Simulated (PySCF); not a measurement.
# C4H7NSi: core binding energies at several levels of theory

How much do the core binding energies of C4H7NSi (`N[SiH]1C=CC=C1`) depend on the level of theory, and what does each level cost?

Computed with PySCF 2.14.0, with density-fitted response routines of our own, on a single molecule in the gas phase. Atoms count from 0, in the outputs and in this text.

## (1) The starting structure

13 atoms, charge 0, multiplicity 1; geometry from: GFN2-xTB. The atoms were then displaced at random by about 0.01 Å, so the start is not that level's minimum.

Bonds of the start (Å): N0–Si1 1.74, Si1–C2 1.90, C2–C3 1.29, C3–C4 1.46, C4–C5 1.34, C5–Si1 1.89, N0–H6 0.98, N0–H7 1.02, Si1–H8 1.49, C2–H9 1.08, C3–H10 1.11, C4–H11 1.07, C5–H12 1.07.

## (2) Optimising the geometry at PBE0-D3(BJ)/def2-SVP

The job: settings as JSON, then the geometry in Å.

```
{"job": {"xc": "PBE0", "basis": "def2-SVP", "d3": "d3bj", "grid": 1, "shake": 0.01, "kind": "geom"}, "charge": 0, "multiplicity": 1}
N      2.281530     0.433210    -0.234080
Si     0.792870     0.160610     0.629380
C     -0.623710     1.251290    -0.018050
C     -1.606120     0.488310    -0.363520
C     -1.457630    -0.960910    -0.230540
C     -0.275710    -1.350820     0.254810
H      3.091460    -0.063680     0.025200
H      2.229590     0.539400    -1.247430
H      1.120370     0.308350     2.070510
H     -0.638170     2.325540    -0.058450
H     -2.587790     0.861200    -0.732090
H     -2.252000    -1.620630    -0.497900
H     -0.068860    -2.388770     0.391830
```

Launch:

```bash
OMP_NUM_THREADS=1 python probes_run.py task.json out
```

The driver reads the jobs from task.json and runs them one after another.

Log:

```text
step   0  E = -500.25339654  max force = 0.073356
step   1  E = -500.26074940  max force = 0.010165
step   2  E = -500.26142678  max force = 0.004305
step   3  E = -500.26154901  max force = 0.005695
step   4  E = -500.26172950  max force = 0.005269
step   5  E = -500.26182483  max force = 0.002028
step   6  E = -500.26186893  max force = 0.000766
step   7  E = -500.26189585  max force = 0.000317
step   8  E = -500.26190002  max force = 0.000160
optimisation converged
```

Wall time 86 s (1 thread of Arm Neoverse N1, shared host); peak memory 0.51 GiB.

Relaxation path:

| step | energy from step 0 (eV) | largest force component (eV/Å) |
| --- | --- | --- |
| 0 | 0.0000 | 3.7721 |
| 1 | -0.2001 | 0.5227 |
| 2 | -0.2185 | 0.2214 |
| 3 | -0.2218 | 0.2928 |
| 4 | -0.2268 | 0.2709 |
| 5 | -0.2293 | 0.1043 |
| 6 | -0.2305 | 0.0394 |
| 7 | -0.2313 | 0.0163 |
| 8 | -0.2314 | 0.0082 |

Distances of close pairs at the start and the end, largest changes first:

```csv
bond,before (Å),after (Å),change (Å)
C2–C3,1.291,1.348,+0.057
C4–H11,1.067,1.096,+0.030
N0–H6,0.985,1.014,+0.029
C5–H12,1.067,1.093,+0.025
Si1–C2,1.901,1.876,-0.025
C3–C4,1.463,1.486,+0.023
C2–H9,1.075,1.092,+0.017
C3–H10,1.113,1.096,-0.017
```

The next job starts from the end point, and lists it.

```
                         at the end point                value
  point group (found at 0.08 Å tolerance)                   C1
rotational constants (GHz, main isotopes)  5.687, 2.495, 1.949
                        dipole moment (D)                 1.31
```

## (3) X-ray photoelectron lines: SCAN, X2C

The job: settings as JSON, then the geometry in Å.

```
{"job": {"kind": "xps"}, "charge": 0, "multiplicity": 1}
N      2.268243     0.367112    -0.405456
Si     0.815291     0.161309     0.509601
C     -0.573142     1.311893    -0.009030
C     -1.657742     0.547739    -0.246433
C     -1.493918    -0.920832    -0.091779
C     -0.272548    -1.361718     0.270137
H      3.126735    -0.055038    -0.070127
H      2.224987     0.334002    -1.418357
H      1.212005     0.295075     1.945665
H     -0.592821     2.400440    -0.093304
H     -2.633518     0.951972    -0.540186
H     -2.353263    -1.578142    -0.269052
H     -0.060686    -2.423462     0.416986
```

Method: delta-SCF UKS SCAN, pcX-2 on the ionised atom, pcseg-1 elsewhere, spin-free X2C.

Log:

```text
ground state, core basis on atom 0 (N), 154 functions
  cycle   1  E = -501.27661220  |g| = 6.33e-01
  cycle   2  E = -501.17071654  |g| = 9.16e-01
  cycle   3  E = -501.37079412  |g| = 1.36e-01
  cycle   4  E = -501.37506107  |g| = 5.34e-02
  cycle   5  E = -501.37572579  |g| = 2.53e-02
  cycle   6  E = -501.37588164  |g| = 8.67e-03
  cycle   7  E = -501.37590285  |g| = 2.09e-03
  cycle   8  E = -501.37590044  |g| = 1.15e-03
  cycle   9  E = -501.37590128  |g| = 4.04e-04
  E(ground) = -501.41760412 Eh
hole in N 1s of atom 0
  cycle   1  E = -485.80753245  |g| = 1.86e+00
  cycle   2  E = -483.68655604  |g| = 2.40e+00
  cycle   3  E = -486.18334497  |g| = 7.48e-01
  cycle   4  E = -486.44536994  |g| = 3.28e-01
  cycle   5  E = -486.48054269  |g| = 2.28e-01
  cycle   6  E = -486.50524044  |g| = 8.91e-02
  cycle   7  E = -486.50949820  |g| = 9.20e-03
  cycle   8  E = -486.50954913  |g| = 2.87e-03
  cycle   9  E = -486.50955304  |g| = 1.85e-03
  cycle  10  E = -486.50955429  |g| = 1.27e-03
  cycle  11  E = -486.50955546  |g| = 3.95e-04
  E(ion) = -486.54948805 Eh   <S^2> = 0.7644   hole on atom = 1.000   binding energy = 404.582 eV
ground state, core basis on atom 1 (Si), 165 functions
  cycle   1  E = -501.46166223  |g| = 2.89e-01
  cycle   2  E = -501.46155717  |g| = 5.21e-02
  cycle   3  E = -501.46074656  |g| = 6.85e-02
  cycle   4  E = -501.46180386  |g| = 2.55e-02
  cycle   5  E = -501.46197661  |g| = 2.96e-03
  cycle   6  E = -501.46197749  |g| = 6.60e-04
  cycle   7  E = -501.46197902  |g| = 1.02e-04
  E(ground) = -501.46388349 Eh
hole in Si 1s of atom 1
  cycle   1  E = -432.54045072  |g| = 4.35e+00
  cycle   2  E = -432.43404769  |g| = 2.24e+00
  cycle   3  E = -432.83996583  |g| = 1.11e+00
  cycle   4  E = -433.39287584  |g| = 5.88e-01
  cycle   5  E = -433.57227756  |g| = 2.23e-01
  cycle   6  E = -433.59831748  |g| = 4.91e-02
  cycle   7  E = -433.59885901  |g| = 3.44e-02
  cycle   8  E = -433.59941046  |g| = 8.23e-03
  cycle   9  E = -433.59944002  |g| = 4.61e-03
  cycle  10  E = -433.59945068  |g| = 2.04e-03
  cycle  11  E = -433.59945348  |g| = 4.61e-04
  E(ion) = -433.60935295 Eh   <S^2> = 0.7521   hole on atom = 1.000   binding energy = 1846.416 eV
hole in Si 2p of atom 1
  cycle   1  E = -497.20165888  |g| = 1.24e+00
  cycle   2  E = -496.88695897  |g| = 1.26e+00
  cycle   3  E = -497.36671750  |g| = 5.17e-01
  cycle   4  E = -497.49935249  |g| = 2.27e-01
  cycle   5  E = -497.52561565  |g| = 6.56e-02
  cycle   6  E = -497.52766187  |g| = 2.36e-02
  cycle   7  E = -497.52791365  |g| = 7.51e-03
  cycle   8  E = -497.52793203  |g| = 3.97e-03
  cycle   9  E = -497.52794000  |g| = 1.08e-03
  cycle  10  E = -497.52794113  |g| = 7.65e-04
  cycle  11  E = -497.52794237  |g| = 1.10e-04
  E(ion) = -497.54152141 Eh   <S^2> = 0.7517   hole on atom = 1.002   binding energy = 106.733 eV
  2p3/2 = 106.516 eV   2p1/2 = 107.139 eV
ground state, core basis on atom 2 (C), 154 functions
  cycle   1  E = -501.36277409  |g| = 6.31e-02
  cycle   2  E = -501.36252989  |g| = 4.30e-02
  cycle   3  E = -501.36251716  |g| = 4.24e-02
  cycle   4  E = -501.36298490  |g| = 1.05e-02
  cycle   5  E = -501.36302032  |g| = 1.20e-03
  cycle   6  E = -501.36301932  |g| = 5.55e-04
  cycle   7  E = -501.36302053  |g| = 1.96e-04
  E(ground) = -501.40680672 Eh
hole in C 1s of atom 2
  cycle   1  E = -490.13258679  |g| = 1.51e+00
  cycle   2  E = -488.88699599  |g| = 2.07e+00
  cycle   3  E = -490.55354200  |g| = 5.52e-01
  cycle   4  E = -490.60117379  |g| = 4.40e-01
  cycle   5  E = -490.71734183  |g| = 1.45e-01
  cycle   6  E = -490.72768790  |g| = 5.66e-02
  cycle   7  E = -490.72935391  |g| = 1.17e-02
  cycle   8  E = -490.72946491  |g| = 7.71e-03
  cycle   9  E = -490.72952889  |g| = 5.45e-03
  cycle  10  E = -490.72959533  |g| = 3.79e-03
  cycle  11  E = -490.72965352  |g| = 3.18e-03
  cycle  12  E = -490.72971803  |g| = 2.83e-03
  cycle  13  E = -490.72975305  |g| = 1.29e-03
  cycle  14  E = -490.72975807  |g| = 5.62e-04
  cycle  15  E = -490.72975868  |g| = 2.64e-04
  E(ion) = -490.77265017 Eh   <S^2> = 0.8331   hole on atom = 1.000   binding energy = 289.370 eV
ground state, core basis on atom 3 (C), 154 functions
  cycle   1  E = -501.36270439  |g| = 6.05e-02
  cycle   2  E = -501.36201950  |g| = 5.56e-02
  cycle   3  E = -501.36227660  |g| = 4.55e-02
  cycle   4  E = -501.36286419  |g| = 6.55e-03
  cycle   5  E = -501.36287791  |g| = 7.77e-04
  cycle   6  E = -501.36287952  |g| = 4.93e-04
  E(ground) = -501.40657533 Eh
hole in C 1s of atom 3
  cycle   1  E = -490.10437929  |g| = 1.51e+00
  cycle   2  E = -487.58286245  |g| = 2.38e+00
  cycle   3  E = -490.16434683  |g| = 9.58e-01
  cycle   4  E = -490.60857656  |g| = 3.98e-01
  cycle   5  E = -490.64470000  |g| = 2.79e-01
  cycle   6  E = -490.68332647  |g| = 9.80e-02
  cycle   7  E = -490.68865951  |g| = 1.99e-02
  cycle   8  E = -490.68911381  |g| = 1.39e-02
  cycle   9  E = -490.68942338  |g| = 1.17e-02
  cycle  10  E = -490.68967366  |g| = 9.20e-03
  cycle  11  E = -490.69003837  |g| = 8.89e-03
  cycle  12  E = -490.69050814  |g| = 5.71e-03
  cycle  13  E = -490.69056323  |g| = 2.90e-03
  cycle  14  E = -490.69058878  |g| = 1.98e-03
  cycle  15  E = -490.69059531  |g| = 8.26e-04
  cycle  16  E = -490.69059641  |g| = 3.73e-04
  E(ion) = -490.73278010 Eh   <S^2> = 0.9616   hole on atom = 1.000   binding energy = 290.449 eV
```

Run time: 67 s. Hardware: 1 thread of Arm Neoverse N1, shared host; peak memory 0.54 GiB.

The holes in one table. −ε is the ground-state orbital energy:

```
       hole  stands for                                        environment  ΔSCF (eV; 2p as the shell's mean)  −ε (eV)   ⟨S²⟩
  N1s on N0          N0                         nitrogen bonded to Si, 2 H                             404.58    385.5  0.764
Si1s on Si1         Si1  silicon bonded to 2 C, N, H, in a 5-membered ring                            1846.42   1793.3  0.752
Si2p on Si1         Si1  silicon bonded to 2 C, N, H, in a 5-membered ring                             106.72     96.0  0.752
  C1s on C2      C2, C5                                          alkene CH                             289.37    273.2  0.833
  C1s on C3      C3, C4                                          alkene CH                  290.45 (doubtful)    274.0  0.962
```

Each hole run stands for the others of its class of like atoms.

Doubtful: the ion did not converge, its hole moved, or its ⟨S²⟩ is well above 0.75.

With the spin-orbit splitting: Si1 2p3/2 106.52, 2p1/2 107.14 eV. The table gives each 2p level as the mean over the whole 2p shell (two parts 2p3/2, one part 2p1/2), which differs a little from the single hole in the log.

## (4) Core holes by ΔSCF: B3LYP, X2C

Settings changed since step 3:

```diff
@@ -1,2 +1,2 @@
-{"job": {"kind": "xps"}, "charge": 0, "multiplicity": 1}
+{"job": {"kind": "xps", "xc": "B3LYP"}, "charge": 0, "multiplicity": 1}
 N      2.268243     0.367112    -0.405456
```

With the program's defaults for keys left out, this is: delta-SCF UKS B3LYP, pcX-2 on the ionised atom, pcseg-1 elsewhere, spin-free X2C.

Log:

```text
ground state, core basis on atom 0 (N), 154 functions
  cycle   1  E = -501.44044055  |g| = 5.61e-01
  cycle   2  E = -501.37817463  |g| = 7.70e-01
  cycle   3  E = -501.51302713  |g| = 9.73e-02
  cycle   4  E = -501.51510097  |g| = 4.16e-02
  cycle   5  E = -501.51553245  |g| = 1.50e-02
  cycle   6  E = -501.51558580  |g| = 3.92e-03
  cycle   7  E = -501.51558966  |g| = 4.63e-04
  E(ground) = -501.51578862 Eh
hole in N 1s of atom 0
  cycle   1  E = -485.95725326  |g| = 1.87e+00
  cycle   2  E = -484.97564192  |g| = 2.14e+00
  cycle   3  E = -486.53070899  |g| = 4.80e-01
  cycle   4  E = -486.61327197  |g| = 2.53e-01
  cycle   5  E = -486.64561367  |g| = 9.91e-02
  cycle   6  E = -486.64986974  |g| = 4.23e-02
  cycle   7  E = -486.65080462  |g| = 4.34e-03
  cycle   8  E = -486.65082240  |g| = 1.93e-03
  cycle   9  E = -486.65082603  |g| = 1.80e-03
  cycle  10  E = -486.65082812  |g| = 6.83e-04
  cycle  11  E = -486.65082845  |g| = 2.02e-04
  E(ion) = -486.65090753 Eh   <S^2> = 0.7584   hole on atom = 1.000   binding energy = 404.494 eV
ground state, core basis on atom 1 (Si), 165 functions
  cycle   1  E = -501.57502992  |g| = 1.66e-01
  cycle   2  E = -501.57509804  |g| = 4.35e-02
  cycle   3  E = -501.57505048  |g| = 3.48e-02
  cycle   4  E = -501.57526946  |g| = 1.68e-02
  cycle   5  E = -501.57534126  |g| = 1.33e-03
  cycle   6  E = -501.57534313  |g| = 2.90e-04
  E(ground) = -501.57562972 Eh
hole in Si 1s of atom 1
  cycle   1  E = -432.69229758  |g| = 4.39e+00
  cycle   2  E = -432.85183660  |g| = 2.10e+00
  cycle   3  E = -433.36150878  |g| = 8.47e-01
  cycle   4  E = -433.65516767  |g| = 4.49e-01
  cycle   5  E = -433.75716090  |g| = 1.52e-01
  cycle   6  E = -433.76859702  |g| = 2.47e-02
  cycle   7  E = -433.76877269  |g| = 1.46e-02
  cycle   8  E = -433.76887010  |g| = 2.55e-03
  cycle   9  E = -433.76887350  |g| = 5.83e-04
  cycle  10  E = -433.76887356  |g| = 2.94e-04
  E(ion) = -433.76911919 Eh   <S^2> = 0.7517   hole on atom = 1.000   binding energy = 1845.109 eV
hole in Si 2p of atom 1
  cycle   1  E = -497.32287587  |g| = 1.24e+00
  cycle   2  E = -497.18999145  |g| = 1.12e+00
  cycle   3  E = -497.57724914  |g| = 3.62e-01
  cycle   4  E = -497.63913903  |g| = 1.58e-01
  cycle   5  E = -497.65150837  |g| = 4.45e-02
  cycle   6  E = -497.65243575  |g| = 1.26e-02
  cycle   7  E = -497.65250774  |g| = 2.07e-03
  cycle   8  E = -497.65250987  |g| = 1.08e-03
  cycle   9  E = -497.65251064  |g| = 2.04e-04
  E(ion) = -497.65274489 Eh   <S^2> = 0.7519   hole on atom = 1.002   binding energy = 106.747 eV
  2p3/2 = 106.531 eV   2p1/2 = 107.150 eV
ground state, core basis on atom 2 (C), 154 functions
  cycle   1  E = -501.50346142  |g| = 4.60e-02
  cycle   2  E = -501.50333956  |g| = 3.10e-02
  cycle   3  E = -501.50344119  |g| = 2.46e-02
  cycle   4  E = -501.50359443  |g| = 5.43e-03
  cycle   5  E = -501.50360228  |g| = 9.65e-04
  cycle   6  E = -501.50360316  |g| = 1.71e-04
  E(ground) = -501.50370557 Eh
hole in C 1s of atom 2
  cycle   1  E = -490.27788621  |g| = 1.52e+00
  cycle   2  E = -489.30681084  |g| = 1.99e+00
  cycle   3  E = -490.76477344  |g| = 4.28e-01
  cycle   4  E = -490.80407663  |g| = 3.16e-01
  cycle   5  E = -490.86151828  |g| = 9.00e-02
  cycle   6  E = -490.86522212  |g| = 2.81e-02
  cycle   7  E = -490.86565867  |g| = 5.07e-03
  cycle   8  E = -490.86568734  |g| = 2.26e-03
  cycle   9  E = -490.86569676  |g| = 1.69e-03
  cycle  10  E = -490.86570397  |g| = 5.70e-04
  cycle  11  E = -490.86570472  |g| = 2.53e-04
  E(ion) = -490.86586080 Eh   <S^2> = 0.7740   hole on atom = 1.000   binding energy = 289.471 eV
ground state, core basis on atom 3 (C), 154 functions
  cycle   1  E = -501.50342072  |g| = 4.51e-02
  cycle   2  E = -501.50315725  |g| = 3.79e-02
  cycle   3  E = -501.50334308  |g| = 2.62e-02
  cycle   4  E = -501.50352028  |g| = 3.26e-03
  cycle   5  E = -501.50352488  |g| = 3.83e-04
  E(ground) = -501.50353920 Eh
hole in C 1s of atom 3
  cycle   1  E = -490.25016877  |g| = 1.52e+00
  cycle   2  E = -487.90706567  |g| = 2.32e+00
  cycle   3  E = -490.38617873  |g| = 9.04e-01
  cycle   4  E = -490.77753775  |g| = 3.16e-01
  cycle   5  E = -490.80944658  |g| = 1.70e-01
  cycle   6  E = -490.82172313  |g| = 6.80e-02
  cycle   7  E = -490.82418008  |g| = 1.38e-02
  cycle   8  E = -490.82430932  |g| = 6.11e-03
  cycle   9  E = -490.82435251  |g| = 3.42e-03
  cycle  10  E = -490.82438412  |g| = 2.10e-03
  cycle  11  E = -490.82440936  |g| = 1.31e-03
  cycle  12  E = -490.82441777  |g| = 5.63e-04
  cycle  13  E = -490.82441933  |g| = 2.43e-04
  E(ion) = -490.82446708 Eh   <S^2> = 0.7905   hole on atom = 1.000   binding energy = 290.592 eV
```

Run time: 76 s. Hardware: 1 thread of Arm Neoverse N1, shared host; peak memory 0.63 GiB.

The holes in one table. −ε is the ground-state orbital energy:

| hole | stands for | environment | ΔSCF (eV; 2p as the shell's mean) | −ε (eV) | ⟨S²⟩ |
| --- | --- | --- | --- | --- | --- |
| N1s on N0 | N0 | nitrogen bonded to Si, 2 H | 404.49 | 389.2 | 0.758 |
| Si1s on Si1 | Si1 | silicon bonded to 2 C, N, H, in a 5-membered ring | 1845.11 | 1802.8 | 0.752 |
| Si2p on Si1 | Si1 | silicon bonded to 2 C, N, H, in a 5-membered ring | 106.74 | 98.6 | 0.752 |
| C1s on C2 | C2, C5 | alkene CH | 289.47 | 276.6 | 0.774 |
| C1s on C3 | C3, C4 | alkene CH | 290.59 | 277.3 | 0.791 |

Each hole run stands for the others of its class of like atoms.

With the spin-orbit splitting: Si1 2p3/2 106.53, 2p1/2 107.15 eV. The table gives each 2p level as the mean over the whole 2p shell (two parts 2p3/2, one part 2p1/2), which differs a little from the single hole in the log.

## (5) Core-electron binding energies: PBE0, X2C

Settings changed since step 4:

```diff
@@ -1,2 +1,2 @@
-{"job": {"kind": "xps", "xc": "B3LYP"}, "charge": 0, "multiplicity": 1}
+{"job": {"kind": "xps", "xc": "PBE0"}, "charge": 0, "multiplicity": 1}
 N      2.268243     0.367112    -0.405456
```

With the program's defaults for keys left out, this is: delta-SCF UKS PBE0, pcX-2 on the ionised atom, pcseg-1 elsewhere, spin-free X2C.

Log:

```text
ground state, core basis on atom 0 (N), 154 functions
  cycle   1  E = -501.05310122  |g| = 4.88e-01
  cycle   2  E = -501.02348540  |g| = 6.15e-01
  cycle   3  E = -501.10872357  |g| = 7.90e-02
  cycle   4  E = -501.11000986  |g| = 3.83e-02
  cycle   5  E = -501.11038891  |g| = 1.13e-02
  cycle   6  E = -501.11041749  |g| = 3.05e-03
  cycle   7  E = -501.11042052  |g| = 3.69e-04
  E(ground) = -501.11067683 Eh
hole in N 1s of atom 0
  cycle   1  E = -485.56759751  |g| = 1.87e+00
  cycle   2  E = -485.26118426  |g| = 1.84e+00
  cycle   3  E = -486.23211832  |g| = 2.83e-01
  cycle   4  E = -486.24853914  |g| = 1.60e-01
  cycle   5  E = -486.26240938  |g| = 3.93e-02
  cycle   6  E = -486.26313336  |g| = 1.17e-02
  cycle   7  E = -486.26320777  |g| = 2.13e-03
  cycle   8  E = -486.26320995  |g| = 1.38e-03
  cycle   9  E = -486.26321080  |g| = 7.74e-04
  cycle  10  E = -486.26321122  |g| = 1.49e-04
  E(ion) = -486.26339054 Eh   <S^2> = 0.7603   hole on atom = 1.000   binding energy = 404.015 eV
ground state, core basis on atom 1 (Si), 165 functions
  cycle   1  E = -501.16942914  |g| = 2.10e-01
  cycle   2  E = -501.16946040  |g| = 3.72e-02
  cycle   3  E = -501.16933704  |g| = 3.85e-02
  cycle   4  E = -501.16964836  |g| = 1.12e-02
  cycle   5  E = -501.16967761  |g| = 1.80e-03
  cycle   6  E = -501.16967821  |g| = 3.20e-04
  E(ground) = -501.16993012 Eh
hole in Si 1s of atom 1
  cycle   1  E = -432.31794828  |g| = 4.39e+00
  cycle   2  E = -432.61768611  |g| = 1.96e+00
  cycle   3  E = -433.07774677  |g| = 7.51e-01
  cycle   4  E = -433.31311439  |g| = 3.81e-01
  cycle   5  E = -433.38656601  |g| = 1.22e-01
  cycle   6  E = -433.39395054  |g| = 1.83e-02
  cycle   7  E = -433.39405086  |g| = 1.05e-02
  cycle   8  E = -433.39410231  |g| = 1.66e-03
  cycle   9  E = -433.39410313  |g| = 4.36e-04
  E(ion) = -433.39432345 Eh   <S^2> = 0.7518   hole on atom = 1.000   binding energy = 1844.268 eV
hole in Si 2p of atom 1
  cycle   1  E = -496.93051551  |g| = 1.23e+00
  cycle   2  E = -496.86666037  |g| = 1.03e+00
  cycle   3  E = -497.19798519  |g| = 3.28e-01
  cycle   4  E = -497.24947576  |g| = 1.35e-01
  cycle   5  E = -497.25839016  |g| = 3.76e-02
  cycle   6  E = -497.25905896  |g| = 9.81e-03
  cycle   7  E = -497.25910354  |g| = 1.65e-03
  cycle   8  E = -497.25910497  |g| = 8.96e-04
  cycle   9  E = -497.25910499  |g| = 2.05e-04
  E(ion) = -497.25931198 Eh   <S^2> = 0.7524   hole on atom = 1.002   binding energy = 106.413 eV
  2p3/2 = 106.199 eV   2p1/2 = 106.815 eV
ground state, core basis on atom 2 (C), 154 functions
  cycle   1  E = -501.09875231  |g| = 6.01e-02
  cycle   2  E = -501.09868872  |g| = 2.53e-02
  cycle   3  E = -501.09866013  |g| = 2.77e-02
  cycle   4  E = -501.09885812  |g| = 4.30e-03
  cycle   5  E = -501.09886398  |g| = 6.74e-04
  cycle   6  E = -501.09886465  |g| = 1.33e-04
  E(ground) = -501.09907758 Eh
hole in C 1s of atom 2
  cycle   1  E = -489.89038518  |g| = 1.52e+00
  cycle   2  E = -489.10554172  |g| = 1.86e+00
  cycle   3  E = -490.38935055  |g| = 4.03e-01
  cycle   4  E = -490.43681715  |g| = 2.61e-01
  cycle   5  E = -490.47508611  |g| = 7.74e-02
  cycle   6  E = -490.47786692  |g| = 2.26e-02
  cycle   7  E = -490.47817765  |g| = 4.83e-03
  cycle   8  E = -490.47822222  |g| = 2.62e-03
  cycle   9  E = -490.47824522  |g| = 2.25e-03
  cycle  10  E = -490.47825818  |g| = 8.28e-04
  cycle  11  E = -490.47826130  |g| = 4.83e-04
  E(ion) = -490.47849774 Eh   <S^2> = 0.7853   hole on atom = 1.000   binding energy = 289.001 eV
ground state, core basis on atom 3 (C), 154 functions
  cycle   1  E = -501.09890551  |g| = 6.12e-02
  cycle   2  E = -501.09864571  |g| = 3.85e-02
  cycle   3  E = -501.09869896  |g| = 3.53e-02
  cycle   4  E = -501.09902651  |g| = 2.15e-03
  cycle   5  E = -501.09902770  |g| = 4.87e-04
  E(ground) = -501.09914565 Eh
hole in C 1s of atom 3
  cycle   1  E = -489.86441676  |g| = 1.52e+00
  cycle   2  E = -487.69879564  |g| = 2.22e+00
  cycle   3  E = -490.01871138  |g| = 8.84e-01
  cycle   4  E = -490.40030947  |g| = 2.79e-01
  cycle   5  E = -490.42685701  |g| = 1.48e-01
  cycle   6  E = -490.43626524  |g| = 5.66e-02
  cycle   7  E = -490.43799619  |g| = 1.36e-02
  cycle   8  E = -490.43815892  |g| = 6.27e-03
  cycle   9  E = -490.43823444  |g| = 4.37e-03
  cycle  10  E = -490.43831203  |g| = 2.87e-03
  cycle  11  E = -490.43837369  |g| = 1.88e-03
  cycle  12  E = -490.43839240  |g| = 7.64e-04
  cycle  13  E = -490.43839402  |g| = 3.93e-04
  E(ion) = -490.43853905 Eh   <S^2> = 0.8185   hole on atom = 1.000   binding energy = 290.090 eV
```

Run time: 74 s. Hardware: 1 thread of Arm Neoverse N1, shared host; peak memory 0.63 GiB.

The holes in one table. −ε is the ground-state orbital energy:

```
       hole  stands for                                        environment  ΔSCF (eV; 2p as the shell's mean)  −ε (eV)   ⟨S²⟩
  N1s on N0          N0                         nitrogen bonded to Si, 2 H                             404.02    391.1  0.760
Si1s on Si1         Si1  silicon bonded to 2 C, N, H, in a 5-membered ring                            1844.27   1806.5  0.752
Si2p on Si1         Si1  silicon bonded to 2 C, N, H, in a 5-membered ring                             106.40     99.4  0.752
  C1s on C2      C2, C5                                          alkene CH                             289.00    278.0  0.785
  C1s on C3      C3, C4                                          alkene CH                             290.09    278.7  0.818
```

Each hole run stands for the others of its class of like atoms.

With the spin-orbit splitting: Si1 2p3/2 106.20, 2p1/2 106.81 eV. The table gives each 2p level as the mean over the whole 2p shell (two parts 2p3/2, one part 2p1/2), which differs a little from the single hole in the log.

(Continued in part 2 of 3.)
